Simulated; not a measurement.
# MoRu5: the cost of one run

Computed with an electronic-structure code (DFT PBE, scalar-relativistic, plane waves, PAW, unless a step's input says otherwise).

1 further run of the same task is left out (it didn't finish).

### 1 Starting point

The structure is trigonal, space group P-3m1 (No. 164). The conventional cell has a = 2.714 Å, b = 2.714 Å, c = 13.297 Å, α = 90.00°, β = 90.00°, γ = 120.00°. Around Mo (site symmetry -3m) lie 6 Mo at 2.71 Å and 6 Ru at 2.71 Å. Around Ru (site symmetry 3m) lie 9 Ru at 2.71 Å and 3 Mo at 2.71 Å. Ru (site symmetry 3m) has 12 Ru at 2.71 Å as nearest neighbours. Ru (site symmetry -3m) has 12 Ru at 2.71 Å as nearest neighbours.

Structure file:

```xyz
6
Lattice="2.7143 0.0000 0.0000 -1.3572 2.3507 0.0000 0.0000 0.0000 13.2974" Properties=species:S:1:pos:R:3 pbc="T T T"
Mo    0.0000    0.0000    6.6487
Ru    1.3572    0.7836    8.8649
Ru    0.0000    1.5671    4.4325
Ru    1.3572    0.7836    2.2162
Ru    0.0000    0.0000    0.0000
Ru    0.0000    1.5671   11.0811
```


### 2 A first look at the guess

input.yaml

```yaml
crystal:
  lattice:
    - [2.71431357, 0.0, 0.0]
    - [-1.35715679, 2.35066451, 0.0]
    - [0.0, 0.0, 13.29736651]
  atoms:
    - { symbol: Mo, position: [0.0, 0.0, 0.5] }
    - { symbol: Ru, position: [0.66666667, 0.33333333, 0.66666667] }
    - { symbol: Ru, position: [0.33333333, 0.66666667, 0.33333333] }
    - { symbol: Ru, position: [0.66666667, 0.33333333, 0.16666667] }
    - { symbol: Ru, position: [0.0, 0.0, 0.0] }
    - { symbol: Ru, position: [0.33333333, 0.66666667, 0.83333333] }
basis:
  ecutwfc: 420
kpoints:
  mp_grid: { grid: [6, 6, 2] }
hamiltonian:
  xc: pbe
scf:
  occupations: { method: gaussian, width: 0.1 }
  lower_state_search: "off"
output:
  forces: true
  stress: true
  eigenvalues: true
```

Started as:

```
> dft run input.yaml --threads 1 --pin off --max-ram 2560MiB --backend cpu --events-out ev --progress --plain --runs-dir out
```

**Question.** How long does this run take on 1 thread of Intel Xeon Platinum 8259CL at 2.50GHz (Skylake/Cascade Lake), shared host, and how much memory does it need?

About 3.2 s, with a peak of 0.43 GiB.
